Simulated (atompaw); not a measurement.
**A PAW (atompaw) potential for Zn, from input to tests**

Aim: build the potential from the settings below, then test how well it stands in for the atom: scattering, ghost states and the plane-wave cutoff that it needs.

Program: atompaw 4.2.0.5. Reference atom: PBEsol, scalar-relativistic, spherical and spin-unpolarised. All values are calculated.

## 1. The design

The settings as typed:

* element: zinc (Zn, Z = 30)
* type: PAW
* frozen core: [Ar]
* valence charge: 12
* reference configuration: 3d10 4s2 4p0
* partial waves: 4s (bound): rc 2.00 bohr; 4s channel at 0.15 Ry: rc 2.00 bohr; 4p (bound, empty): rc 3.00 bohr; 4p channel at 1.15 Ry: rc 3.00 bohr; 3d (bound): rc 1.20 bohr; 3d channel at 2.1 Ry: rc 1.20 bohr
* local potential: bessel scheme, radius 2.75 bohr
* core correction: smooth core density matched at 1.55 bohr
* augmentation charge: sinc compensation charge, radius 2.55 bohr; PAW radius 3.00 bohr; waves and projectors: custom rrkj vanderbiltortho

An earlier all-electron run gives the scale for the radii.

All-electron outer shells of the reference configuration (PBEsol, scalar-relativistic, ld1.x):

```csv
shell,level (eV),outermost node (bohr),outermost maximum (bohr)
3s,-128.92,0.28,0.59
3p,-83.26,0.25,0.59
3d,-10.17,–,0.56
4s,-6.00,0.85,2.09
4p,-1.07,0.92,3.04
```

## 2. The generation run

File Zn.input:

```
Zn 30
GGA-PBESOL scalarrelativistic loggrid 1500 logderivrange -3 5 201
4 4 3 0 0 0
4 1 0
0 0 0
c
c
c
v
c
c
v
v
2
3.00 2.55 2.75 1.55
y
0.15
n
y
1.15
n
y
2.1
n
custom rrkj vanderbiltortho sinc
bessel
2.00
2.00
3.00
3.00
1.20
1.20
PWSCFOUT
UPFDX 0.0125d0 UPFXMIN -7.d0 UPFZMESH 30.d0
END
```

Started as:

```
$ atompaw < Zn.input > Zn.log
```

The output, the file Zn (summary file):

```text
 Completed calculations for Zn (AE)

 Exchange-correlation type: GGA, Perdew-Burke-Ernzerhof modified (PBEsol)

 Radial integration grid is logarithmic 
 r0 =   2.7940573E-04 h =   8.3821719E-03   n =      1500 rmax =   8.0000000E+01

 Scalar relativistic calculation

 AEatom converged in  44 iterations
   nz     =  30.00
   delta  =       1.273166012635E-17

 All Electron Orbital energies:         
  n  l      occupancy      energy
  1  0      2.0000000E+00 -6.9950447E+02
  2  0      2.0000000E+00 -8.5058369E+01
  3  0      2.0000000E+00 -9.4756721E+00
  4  0      2.0000000E+00 -4.4086323E-01
  2  1      6.0000000E+00 -7.3753320E+01
  3  1      6.0000000E+00 -6.1192042E+00
  4  1      0.0000000E+00 -7.9042663E-02
  3  2      1.0000000E+01 -7.4739598E-01

 Total energy
   Total                    :    -3589.20172691634798

 ---
 Completed calculations for Zn (SC)

 Exchange-correlation type: GGA, Perdew-Burke-Ernzerhof modified (PBEsol)

 Radial integration grid is logarithmic 
 r0 =   2.7940573E-04 h =   8.3821719E-03   n =      1500 rmax =   8.0000000E+01

 Scalar relativistic calculation

 SCatom converged in   1 iterations
   nz     =  30.00
   delta  =       8.353014718513E-18

 Valence Electron Orbital energies:         
  n  l      occupancy      energy
   4  0      2.0000000E+00 -4.4086323E-01
   4  1      0.0000000E+00 -7.9042663E-02
   3  2      1.0000000E+01 -7.4739598E-01

 Total energy
   Total                    :    -3589.20172691612015
   Valence                  :     -240.92330436241582

 PAW parameters: 
       lmax =            2
         rc =    3.0177403361801325     
        irc =         1109
   rc_shape =    2.5519250114913818     
    rc_vloc =    2.7519107375815341     
    rc_core =    1.5561732900924636     
   Vloc: truncated form - Vps(r)=A.sin(qr)/r for r<rc
   Projector type: RRKJ pseudization + Vanderbilt ortho.
   Sinc^2 compensation charge shape zeroed at   2.5519E+00

 Number of basis functions     6
 No.   n  nodes  l      Energy         Cp coeff         Occ
  1    4    3    0   -0.4408632E+00 -0.1570670E+03  0.2000000E+01
  2  999    4    0    0.1500000E+00 -0.4041298E+00  0.0000000E+00
  3    4    2    1   -0.7904266E-01  0.4248996E+01  0.0000000E+00
  4  999    3    1    0.1150000E+01 -0.1868234E-01  0.0000000E+00
  5    3    0    2   -0.7473960E+00 -0.3847844E+00  0.1000000E+02
  6  999    1    2    0.2100000E+01 -0.1584431E+00  0.0000000E+00

 Eigenvalues of overlap operator (in the basis of projectors):
    1        8.33528917E-04
    2        1.15654849E-02
    3        2.30237015E+00
    4        5.27100491E+00
    5        4.47576096E+01
    6        1.14534140E+02

 Orbital leakage outside PAW augmentation regions
   orb  is_core?  %out_of_sphere
   1 0    T           0.00
   2 0    T           0.00
   3 0    T           0.00
   4 0    F          30.60
   2 1    T          -0.00
   3 1    T           0.00
   4 1    F          69.63
   3 2    F           0.72

 Summary of PAW energies
   Total valence energy     :   -240.92330613264440
   Smooth energy            :     57.32045688033222
   One center               :   -298.24376301297661
   Smooth kinetic           :     63.54457894114535
   Vloc energy              :      3.97545698161266
   Smooth exch-corr         :    -10.94159678330240
   One-center xc            :   -129.19298988440210
```

Wall time 5.2 s (1 thread of Intel Xeon 6975P-C, shared host).

All-electron and pseudo partial waves u(r) = r·R(r), from the program's wave files:

```
r (bohr)    4p AE   4p PS    4s AE   4s PS
   0.115   0.0949  0.0028   0.1380  0.0438
   0.231   0.0140  0.0113   0.0788  0.0883
   0.346  -0.0985  0.0251  -0.1475  0.1329
   0.462  -0.1554  0.0440  -0.2692  0.1787
   0.577  -0.1547  0.0670  -0.2609  0.2248
   0.692  -0.1176  0.0937  -0.1717  0.2715
   0.808  -0.0616  0.1236  -0.0451  0.3190
   0.923   0.0007  0.1553   0.0879  0.3659
   1.038   0.0632  0.1882   0.2128  0.4121
   1.154   0.1231  0.2218   0.3235  0.4572
   1.269   0.1775  0.2547   0.4157  0.4996
   1.385   0.2270  0.2868   0.4909  0.5390
   1.500   0.2706  0.3169   0.5493  0.5740
   1.615   0.3091  0.3449   0.5933  0.6040
   1.731   0.3429  0.3707   0.6250  0.6285
   1.846   0.3720  0.3934   0.6457  0.6463
   1.962   0.3971  0.4136   0.6574  0.6574
   2.077   0.4183  0.4307   0.6615  0.6615
   2.192   0.4361  0.4452   0.6592  0.6592
   2.308   0.4510  0.4572   0.6517  0.6517
   2.423   0.4629  0.4669   0.6401  0.6401
   2.538   0.4722  0.4745   0.6252  0.6252
   2.654   0.4793  0.4804   0.6074  0.6074
   2.769   0.4842  0.4846   0.5878  0.5878
   2.885   0.4873  0.4874   0.5665  0.5665
   3.000   0.4887  0.4887   0.5443  0.5443
```

## 3. Does it scatter like the atom?

Taken from the files of the generation run. The phase is arctan(r·u′/u) with u = r·R, unwrapped, with energies in Ry. A pole is an energy at which the radial function vanishes at the test radius. The pseudo phase is shifted by a multiple of π to meet the all-electron one at the reference energy. Levels narrower than the energy grid can be missing from the poles. The last column is the largest difference on the grid between −1 and +1 Ry.

| channel | radius (bohr) | reference (Ry) | poles AE | poles PS | window around the reference with phases within 0.05 rad (Ry) | largest difference near zero (rad) |
| --- | --- | --- | --- | --- | --- | --- |
| s | 3.02 | -0.44 | 0.28 | 0.28 | the whole range | 0.000 |
| p | 3.02 | -0.08 | 1.15 | 1.15 | below 3.0 | 0.000 |
| d | 3.02 | -0.75 | -0.72, 2.74 | -0.72, 2.75 | below 4.5 | 0.011 |

Phases (rad) along the scan:

```
E (Ry)    d AE    d PS    p AE    p PS
 -3.00   1.386   1.386   1.369   1.368
 -2.52   1.371   1.371   1.347   1.347
 -2.04   1.350   1.350   1.318   1.317
 -1.56   1.320   1.321   1.272   1.272
 -1.08   1.261   1.262   1.191   1.191
 -0.60  -1.802  -1.801   0.999   0.999
 -0.12  -1.950  -1.948   0.171   0.171
  0.36  -2.147  -2.143  -1.173  -1.173
  0.84  -2.778  -2.767  -1.484  -1.484
  1.32  -4.037  -4.033  -1.608  -1.608
  1.80  -4.472  -4.471  -1.698  -1.698
  2.28  -4.628  -4.628  -1.799  -1.801
  2.76  -4.715  -4.714  -1.977  -1.991
  3.24  -4.784  -4.781  -2.540  -2.666
  3.72  -4.856  -4.849  -3.915  -4.062
  4.20  -4.965  -4.942  -4.382  -4.443
  4.68  -5.222  -5.129  -4.532  -4.573
```

## 4. Cutoff and ghost test in a Bessel basis

This step uses the generator's waves and projectors in a separate script. Basis: spherical Bessel functions vanishing at 20 bohr, q² up to the cutoff; potential fixed at the reference.

All-electron valence levels (Ry): 4s -0.4409, 4p -0.0790, 3d -0.7474. The lowest levels of each channel (Ry) by cutoff; the last column sums, over occupied levels, occupation times the distance from the level at 400 Ry. A positive value at high cutoff is not a bound level.

```
cutoff (Ry)     s #1     p #1     d #1    f #1  Σ f·Δε (mRy)
          8  -0.4403  -0.0790   0.0667  0.1146        8141.5
         21  -0.4409  -0.0790   0.0336  0.1146        7809.5
         40  -0.4409  -0.0790  -0.5822  0.1146        1651.6
         70  -0.4409  -0.0790  -0.7451  0.1146          22.7
        100  -0.4409  -0.0790  -0.7465  0.1146           8.4
        110  -0.4409  -0.0790  -0.7469  0.1146           4.6
        160  -0.4409  -0.0790  -0.7473  0.1146           0.9
        200  -0.4409  -0.0790  -0.7473  0.1146           0.2
        400  -0.4409  -0.0790  -0.7474  0.1146           0.0
```

The sum stays within 10 mRy from 100 Ry and within 1 mRy from 160 Ry. The sum leaves out empty levels, which can need more. Ghost test: no level below the all-electron spectrum of its channel (s, p, d, f tested).

## 5. Summary of results

| quantity | value |
| --- | --- |
| cutoffs for 10 and 1 mRy, occupied levels | 100 Ry and 160 Ry |
| bound ghosts | none found |
| largest phase difference near zero energy, channels read | 0.011 rad |
| lowest eigenvalue of the overlap (Bessel basis) | 0.447 (s) |
| share of valence orbitals outside the PAW sphere | 4s 31 %, 4p 70 %, 3d 1 % |
| UPF file | written |

By its cutoff, 100 Ry for the looser tolerance, it is hard. The slowest occupied level is 3d: taken alone it needs 100 Ry to come within 1 mRy, against 8 Ry for 4s. It is free of bound ghosts as far as tested. Near zero energy the phases of the channels with partial waves agree within 0.011 rad. All of this concerns the isolated atom, not yet a solid.
